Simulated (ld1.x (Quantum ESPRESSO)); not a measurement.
**A TM potential for Ti, from input to tests**

Task: generate the file, and judge it by its errors in other configurations, its logarithmic derivatives, its ghosts and its cutoff.

Program: ld1.x (Quantum ESPRESSO) 7.5. Reference atom: LDA (PW92), scalar-relativistic, spherical and spin-unpolarised. All values are calculated.

### Step 1. Settings

Typed settings, in words:

- element: titanium (Ti, Z = 22)
- type: norm-conserving Troullier–Martins (Kleinman–Bylander form)
- frozen core: [Ne]
- valence charge: 12
- reference configuration: 3s2 3p6 3d2 4s2 4p0
- partial waves: 3s (bound): rc 2.15 bohr; 3p (bound): rc 2.15 bohr; 3d (bound): rc 2.30 bohr
- occupied shells without a wave: 4s
- local potential: all-electron potential smoothed inside 1.65 bohr (lloc = -1)
- core correction: not asked for

The outer shells as boxes (Hund's rule for the drawing; the calculation is spin-unpolarised):

```
[Ne] core
3s [↑↓]
3p [↑↓][↑↓][↑↓]
3d [↑ ][↑ ][  ][  ][  ]
4s [↑↓]
4p [  ][  ][  ]
```

An earlier all-electron run gives the scale for the radii.

All-electron outer shells of the reference configuration (LDA (PW92), scalar-relativistic, ld1.x):

```json
{"shell": "2s", "level (eV)": "-535.46", "outermost node (bohr)": "0.09", "outermost maximum (bohr)": "0.27"}
{"shell": "2p", "level (eV)": "-443.97", "outermost node (bohr)": "–", "outermost maximum (bohr)": "0.22"}
{"shell": "3s", "level (eV)": "-62.27", "outermost node (bohr)": "0.40", "outermost maximum (bohr)": "0.87"}
{"shell": "3p", "level (eV)": "-38.79", "outermost node (bohr)": "0.37", "outermost maximum (bohr)": "0.90"}
{"shell": "4s", "level (eV)": "-4.59", "outermost node (bohr)": "1.25", "outermost maximum (bohr)": "2.88"}
{"shell": "3d", "level (eV)": "-4.46", "outermost node (bohr)": "–", "outermost maximum (bohr)": "0.97"}
{"shell": "4p", "level (eV)": "-1.54", "outermost node (bohr)": "1.39", "outermost maximum (bohr)": "3.80"}
```

### Step 2. The generation run

Ti.in

```
 &input
   title='Ti', zed=22., rel=1, dft='PW', iswitch=3,
   config='[Ar] 3d2 4s2 4p0',
   nld=3, rlderiv=2.50, eminld=-7.0, emaxld=5.0, deld=0.02
 /
 &inputp
   pseudotype=2, tm=.true., lloc=-1, rcloc=1.65,
   nlcc=.false.,
   file_pseudopw='Ti.UPF', file_wfcaegen='ae.wfc', file_wfcncgen='nc.wfc', file_beta='beta', file_chi='chi'
 /
3
3S  1  0   2.00   0.00  2.15  2.15  0.0
3P  2  1   6.00   0.00  2.15  2.15  0.0
3D  3  2   2.00   0.00  2.30  2.30  0.0
 &test
   configts(1)='3s2 3p6 3d2 4s2 4p0'
 /
```

The run is started by

```sh
$ ld1.x < Ti.in > Ti.out
```

Output in Ti.out (without the banner and most projector matrices):

```text
     Program LD1 v.7.5
     --------------------------- All-electron run ----------------------------

     Ti
     scalar relativistic calculation

     atomic number is 22.00
     dft =PW   lsd =0 sic =0 latt =0  beta=0.20 tr2=1.0E-14
     Exchange-correlation= PW
                           (   1   4   0   0   0   0   0)
     mesh =1177 r(mesh) = 100.37945 a.u. xmin = -7.00 dx = 0.01250
     1 Ry =  13.60569312 eV, c = 137.03599908

     n l     nl                  e(Ry)          e(Ha)          e(eV)
     1 0     1S 1( 2.00)      -356.9136      -178.4568     -4856.0576
     2 0     2S 1( 2.00)       -39.3559       -19.6780      -535.4643
     2 1     2P 1( 6.00)       -32.6312       -16.3156      -443.9707
     3 0     3S 1( 2.00)        -4.5766        -2.2883       -62.2674
     3 1     3P 1( 6.00)        -2.8510        -1.4255       -38.7901
     3 2     3D 1( 2.00)        -0.3281        -0.1641        -4.4642
     4 0     4S 1( 2.00)        -0.3376        -0.1688        -4.5938
     4 1     4P 1( 0.00)        -0.1129        -0.0564        -1.5355

     final scf error:  7.7E-15 reached in  36 iterations

     Etot =   -1703.448967 Ry,    -851.724484 Ha,  -23176.603900 eV

     Ekin =    1716.815150 Ry,     858.407575 Ha,   23358.460076 eV
     Encl =   -4053.596871 Ry,   -2026.798435 Ha,  -55151.995069 eV
     Eh   =     713.407969 Ry,     356.703984 Ha,    9706.409897 eV
     Exc  =     -80.075215 Ry,     -40.037608 Ha,   -1089.478805 eV

     normalization and overlap integrals

     s(1S/1S) =  1.000000  <r> =   0.0697  <r2> =    0.0065  r(max) =   0.0455
     s(2S/2S) =  1.000000  <r> =   0.3259  <r2> =    0.1256  r(max) =   0.2682
     s(2P/2P) =  1.000000  <r> =   0.2904  <r2> =    0.1041  r(max) =   0.2196
     s(3S/3S) =  1.000000  <r> =   1.0090  <r2> =    1.1762  r(max) =   0.8685
     s(3P/3P) =  1.000000  <r> =   1.0877  <r2> =    1.3974  r(max) =   0.9016
     s(3D/3D) =  1.000000  <r> =   1.6111  <r2> =    3.5340  r(max) =   0.9719
     s(4S/4S) =  1.000000  <r> =   3.4842  <r2> =   14.0130  r(max) =   2.8834
     s(4P/4P) =  1.000000  <r> =   4.7793  <r2> =   26.8602  r(max) =   3.7960

     ------------------------ End of All-electron run ------------------------

     --------------------- Generating NC pseudopotential ---------------------

      Generating local potential from pseudized AE potential:
      Matching radius rcloc =   1.6500

      Local pseudo, rcloc= 1.664 Estimated cut-off energy=     8.89 Ry

      Wfc   3S  rcut= 2.136  Using Troullier-Martins method

      Wfc   3P  rcut= 2.136  Using Troullier-Martins method

      Wfc   3D  rcut= 2.302  Using Troullier-Martins method

     ------------------- End of pseudopotential generation -------------------

     [... the all-electron block is printed once more ...]


     Computing logarithmic derivative in   2.49734

       Warning: n=1, l=0 expected 0 nodes, found 1
       Setting wfc to zero for this iteration
       (This warning will only be printed once per wavefunction)

     Computing logarithmic derivative in   2.49734
     Computing the partial wave expansion
     R is outside the sphere for l=    0 j= 0.00
     R is outside the sphere for l=    1 j= 0.00
     R is outside the sphere for l=    2 j= 0.00

     ---------------------- Testing the pseudopotential ----------------------

     Ti
     scalar relativistic calculation

     atomic number is 22.00   valence charge is 12.00
     dft =PW   lsd =0 sic =0 latt =0  beta=0.20 tr2=1.0E-14
     mesh =1177 r(mesh) = 100.37945 xmin = -7.00 dx = 0.01250

     n l     nl             e AE (Ry)        e PS (Ry)    De AE-PS (Ry)
     1 0     3S   1( 2.00)       -4.57657       -4.57657       -0.00000
     2 1     3P   1( 6.00)       -2.85102       -2.85102       -0.00000
     3 2     3D   1( 2.00)       -0.32811       -0.32811        0.00000
     2 0     4S   1( 2.00)       -0.33764       -0.33542       -0.00222
     3 1     4P   1( 0.00)       -0.11286       -0.11090       -0.00195

     eps = 6.2E-15  iter = 18

     Etot =   -1703.448967 Ry,    -851.724484 Ha,  -23176.603900 eV
     Etotps =  -115.142684 Ry,     -57.571342 Ha,   -1566.596030 eV

     Ekin =      43.933353 Ry,      21.966677 Ha,     597.743720 eV
     Encl =    -227.637977 Ry,    -113.818988 Ha,   -3097.172454 eV
     Ehrt =      91.796192 Ry,      45.898096 Ha,    1248.950823 eV
     Ecxc =     -13.592009 Ry,      -6.796005 Ha,    -184.928707 eV
     Epseu=      -9.642244 Ry,      -4.821122 Ha,    -131.189411 eV

     ---------------------- End of pseudopotential test ----------------------
```

It took 1.7 s on 1 thread of Neoverse-V2, shared host. This counts the later configuration tests of the new file too.

Partial waves on a coarse radial grid (AE all-electron, PS pseudo):

```tsv
r (bohr)	3d AE	3d PS
0.115	0.0437	0.0047
0.230	0.1837	0.0356
0.345	0.3535	0.1104
0.460	0.5055	0.2320
0.575	0.6216	0.3872
0.690	0.6998	0.5513
0.805	0.7450	0.6963
0.920	0.7642	0.8008
1.035	0.7644	0.8554
1.150	0.7513	0.8631
1.265	0.7296	0.8356
1.380	0.7022	0.7872
1.495	0.6715	0.7307
1.610	0.6392	0.6749
1.725	0.6063	0.6245
1.840	0.5737	0.5811
1.955	0.5418	0.5440
2.070	0.5110	0.5113
2.185	0.4814	0.4814
2.300	0.4532	0.4532
2.415	0.4265	0.4265
2.530	0.4012	0.4012
2.645	0.3772	0.3772
2.760	0.3546	0.3546
2.875	0.3333	0.3333
2.990	0.3131	0.3131
```

(Part 1 of 2 ends here.)
